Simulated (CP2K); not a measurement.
# IPEA1-xTB run of C2H5NOSn (SMILES [CH3][SnH2][N]=C=O)

What is the vertical ionisation energy of C2H5NOSn at IPEA1-xTB? 

The calculation is run with CP2K 2026.2.

3 further runs of the same task are left out: 1 that didn't finish, 2 set aside as unsound or not needed.

## (1) Starting point

C2H5NOSn: 10 atoms, total charge 0, spin state singlet. As SMILES, `[CH3][SnH2][N]=C=O`. Geometry: a GFN2-xTB relaxation, a rough one for these elements and not checked as a minimum. This is one conformer, not always the lowest.

Bond lengths: C1–Sn2 2.153 Å, Sn2–N3 1.981 Å, N3–C4 1.185 Å, C4–O5 1.157 Å, C1–H6 1.085 Å, C1–H7 1.085 Å, C1–H8 1.084 Å, Sn2–H9 1.672 Å, Sn2–H10 1.672 Å. Some angles: C1–Sn2–N3 106.4°, Sn2–N3–C4 166.2°, N3–C4–O5 178.0°, C1–Sn2–H9 117.1°, C1–Sn2–H10 117.0°, N3–Sn2–H9 101.8°, N3–Sn2–H10 102.0°, Sn2–C1–H6 109.4°, Sn2–C1–H7 109.4°, Sn2–C1–H8 110.8°.

## (2) Energy and gradient at IPEA1-xTB

The input, molecule.inp:

```
&FORCE_EVAL
 METHOD QS
 &DFT
  &QS
   METHOD XTB
   EPS_DEFAULT 1.0E-10
   &XTB
    GFN_TYPE TBLITE
    &TBLITE
     METHOD IPEA1
    &END TBLITE
    CHECK_ATOMIC_CHARGES F
   &END XTB
  &END QS
  &POISSON
   PERIODIC NONE
   POISSON_SOLVER ANALYTIC
  &END POISSON
  ! self-consistent field
  &SCF
   SCF_GUESS ATOMIC
   EPS_SCF 1.0E-06
   MAX_SCF 150
   ADDED_MOS 8
   &DIAGONALIZATION
    ALGORITHM STANDARD
   &END DIAGONALIZATION
   &MIXING
    METHOD DIRECT_P_MIXING
    ALPHA 0.4
   &END MIXING
   &SMEAR ON
    METHOD FERMI_DIRAC
    ELECTRONIC_TEMPERATURE [K] 300
   &END SMEAR
  &END SCF
  ! extra output
  &PRINT
   &MOMENTS
    PERIODIC F
    REFERENCE COM
    MAX_MOMENT 1
   &END MOMENTS
   &MO ON
    ENERGIES T
    OCCUPATION_NUMBERS T
    NDIGITS 6
    &EACH
     QS_SCF 0
    &END EACH
    ADD_LAST NUMERIC
   &END MO
   &HIRSHFELD OFF
   &END HIRSHFELD
  &END PRINT
 &END DFT
 ! atoms, cell and kinds
 &SUBSYS
  ! box in angstrom
  &CELL
   ABC 17.7 15.9 15.9
   PERIODIC NONE
  &END CELL
  &COORD
   C     -1.658330    -0.096940     0.455990
   Sn     0.003700    -0.642430    -0.798950
   N      1.575120     0.346860    -0.108550
   C      2.324800     1.044120     0.488110
   O      3.087040     1.712180     1.047030
   H     -1.793870     0.979580     0.426050
   H     -1.452170    -0.398870     1.477990
   H     -2.568530    -0.579420     0.119590
   H      0.532200    -2.226240    -0.715210
   H     -0.049950    -0.138850    -2.392040
  &END COORD
  &TOPOLOGY
   &CENTER_COORDINATES
   &END CENTER_COORDINATES
  &END TOPOLOGY
 &END SUBSYS
 &PRINT
  &FORCES ON
  &END FORCES
 &END PRINT
&END FORCE_EVAL
&GLOBAL
 PROJECT_NAME molecule
 RUN_TYPE ENERGY_FORCE
 PRINT_LEVEL MEDIUM
&END GLOBAL
```

The run is started by

```console
$ OMP_NUM_THREADS=1 cp2k.psmp -i molecule.inp > molecule.out 2>&1
```

The program printed (excerpt; [...] marks lines left out):

```text
CP2K| version string:                                       CP2K version 2026.2
[...]
 GLOBAL| Method name                                                        CP2K
[...]
 GLOBAL| Run type                                                   ENERGY_FORCE
[...]
                             - Atoms:                                         10
[...]
                             - Spherical basis functions:                     39
[...]
 Number of electrons:                                                         28
[...]
  *** SCF run converged in    23 steps ***
[...]
  Fermi energy:                                                -0.28274001867794
[...]
 TB_DIPOLE| Moment [Debye]         -3.50985636      -1.74841687      -0.95774242
 TB_DIPOLE| Derivative [a.u.]       0.00000000       0.00000000       0.00000000
[...]
 ENERGY| Total FORCE_EVAL ( QS ) energy [hartree]            -18.608468679446379
 FORCES| Atomic forces [hartree/bohr]
 FORCES|   Atom     x               y               z               |f|
 FORCES|      1  1.18226017E-02 -1.65273975E-03 -6.10585683E-03   1.34084655E-02
 FORCES|      2 -2.35319855E-02 -3.20548452E-02 -3.16985311E-02   5.08533609E-02
 FORCES|      3  1.61212215E-02  9.27421822E-03  6.05585087E-03   1.95596072E-02
 FORCES|      4  1.31627662E-02  1.09457306E-02  9.00663114E-03   1.93439096E-02
 FORCES|      5 -2.99834100E-03 -2.12852497E-03 -1.63768180E-03   4.02525391E-03
 FORCES|      6 -3.05494452E-03  3.82601145E-03  2.15070911E-03   5.34757883E-03
 FORCES|      7 -2.22056609E-03  2.99062915E-04  4.96032224E-03   5.44289896E-03
 FORCES|      8 -6.52853326E-03 -5.84127678E-04  1.40159272E-03   6.70279149E-03
 FORCES|      9 -4.50492826E-03  1.70609772E-02 -9.20097876E-04   1.76696888E-02
 FORCES|     10  1.73270926E-03 -4.98576286E-03  1.67870615E-02   1.75973165E-02
 FORCES| Sum    -1.26634814E-16  2.52402266E-16  1.00613962E-16
 FORCES| Total atomic force                                       2.99777333E-16
[...]
```

Run time: 0.51 s. Hardware: 1 thread of Arm Neoverse N1, shared host; peak memory 0.14 GiB.

## (3) The doublet cation at the same level

The input, gas.inp:

```
&global
   project_name gas
   run_type ENERGY_FORCE
   print_level MEDIUM
&end

&force_eval
   method QUICKSTEP
   &dft
      charge 1
      multiplicity 2
      spin_polarized T
      &qs
         method XTB
         eps_default 1.0E-10
         &xtb
            gfn_type TBLITE
            &tblite
               method IPEA1
            &end
            check_atomic_charges F
         &end
      &end
      &poisson
         periodic NONE
         poisson_solver ANALYTIC
      &end
      &scf
         scf_guess ATOMIC
         eps_scf 1.0E-06
         max_scf 150
         added_mos 4
         &diagonalization
            algorithm STANDARD
         &end
         &mixing
            method DIRECT_P_MIXING
            alpha 0.4
         &end
         &smear ON
            method FERMI_DIRAC
            electronic_temperature [K] 300
         &end
      &end
      &print
         &moments
            periodic F
            reference COM
            max_moment 1
         &end
         &mo ON
            energies T
            occupation_numbers T
            ndigits 6
            &each
               qs_scf 0
            &end
            add_last NUMERIC
         &end
         &hirshfeld OFF
         &end
      &end
   &end
   &subsys
      &cell
         abc 17.7 15.9 15.9
         periodic NONE
      &end
      &coord
         C     -1.658330    -0.096940     0.455990
         Sn     0.003700    -0.642430    -0.798950
         N      1.575120     0.346860    -0.108550
         C      2.324800     1.044120     0.488110
         O      3.087040     1.712180     1.047030
         H     -1.793870     0.979580     0.426050
         H     -1.452170    -0.398870     1.477990
         H     -2.568530    -0.579420     0.119590
         H      0.532200    -2.226240    -0.715210
         H     -0.049950    -0.138850    -2.392040
      &end
      &topology
         &center_coordinates
         &end
      &end
   &end
   &print
      &forces ON
      &end
   &end
&end
```

The run is started by

```console
$ OMP_NUM_THREADS=1 cp2k.psmp -i gas.inp > gas.out 2>&1
```

The program printed (excerpt; [...] marks lines left out):

```text
CP2K| version string:                                       CP2K version 2026.2
[...]
 GLOBAL| Method name                                                        CP2K
[...]
 GLOBAL| Run type                                                   ENERGY_FORCE
[...]
                             - Atoms:                                         10
[...]
                             - Spherical basis functions:                     39
[...]
 Number of electrons:                                                         14
[...]
  *** SCF run converged in    25 steps ***
[...]
  Fermi energy:                                                -0.62933017885731
[...]
 TB_DIPOLE| Moment [Debye]         -4.34860346      -0.81506757       0.48989064
 TB_DIPOLE| Derivative [a.u.]       0.00000000       0.00000000       0.00000000
[...]
 ENERGY| Total FORCE_EVAL ( QS ) energy [hartree]            -18.069161470663204
 FORCES| Atomic forces [hartree/bohr]
 FORCES|   Atom     x               y               z               |f|
 FORCES|      1 -1.52311544E-02  9.64470037E-03  1.73575751E-02   2.50258611E-02
 FORCES|      2 -5.88542664E-03 -3.71627097E-02 -4.41078965E-02   5.79759586E-02
 FORCES|      3 -8.22496285E-03 -6.58727504E-03 -5.04683225E-03   1.16838659E-02
 FORCES|      4  4.90786793E-02  4.12768286E-02  3.38947948E-02   7.25351670E-02
 FORCES|      5 -2.15751713E-02 -1.82539749E-02 -1.50770006E-02   3.20314153E-02
 FORCES|      6  4.77043385E-03  3.83863196E-03 -4.20813968E-03   7.42970888E-03
 FORCES|      7  6.59108683E-03 -3.27427376E-03  1.28863417E-03   7.47153748E-03
 FORCES|      8  3.66124810E-04 -5.98296705E-03 -7.92583036E-03   9.93723950E-03
 FORCES|      9 -7.20137619E-03  1.62001272E-02  5.51563883E-03   1.85668040E-02
 FORCES|     10 -2.68823343E-03  3.00912297E-04  1.83090565E-02   1.85078010E-02
 FORCES| Sum    -2.73652628E-16  1.85181731E-16 -2.08166817E-17
 FORCES| Total atomic force                                       3.31076077E-16
[...]
```

Wall time 0.56 s (1 thread of Arm Neoverse N1, shared host); peak memory 0.14 GiB.

## (4) Outcome

Level: IPEA1-xTB.

| quantity | value |
| --- | --- |
| singlet C2H5NOSn: total energy | -18.60847 Eh |
| singlet C2H5NOSn: dipole moment (from atomic charges alone) | 4.04 D |
| singlet C2H5NOSn: HOMO energy | -12.31 eV |
| singlet C2H5NOSn: LUMO energy | -6.80 eV |
| singlet C2H5NOSn: HOMO–LUMO gap | 5.51 eV |
| singlet C2H5NOSn: largest force on an atom | 2.615 eV/Å |
| doublet cation: total energy | -18.06916 Eh |
| doublet cation: HOMO energy (highest over α and β) | -17.23 eV |
| doublet cation: LUMO energy (lowest over α and β) | -17.02 eV |
| doublet cation: largest force on an atom | 3.730 eV/Å |
| vertical ionisation energy (to the doublet cation) | 14.675 eV |

In words: The vertical ionisation energy comes to 14.68 eV (1416 kJ/mol). The largest force (singlet C2H5NOSn) is 2.61 eV/Å: the shape isn't a stationary point for this species at this level. No empirical shift is applied, and without it xTB methods put this difference several eV too high. The dipole (singlet C2H5NOSn) comes from point charges on the atoms alone, without atomic dipoles, so it is partial.
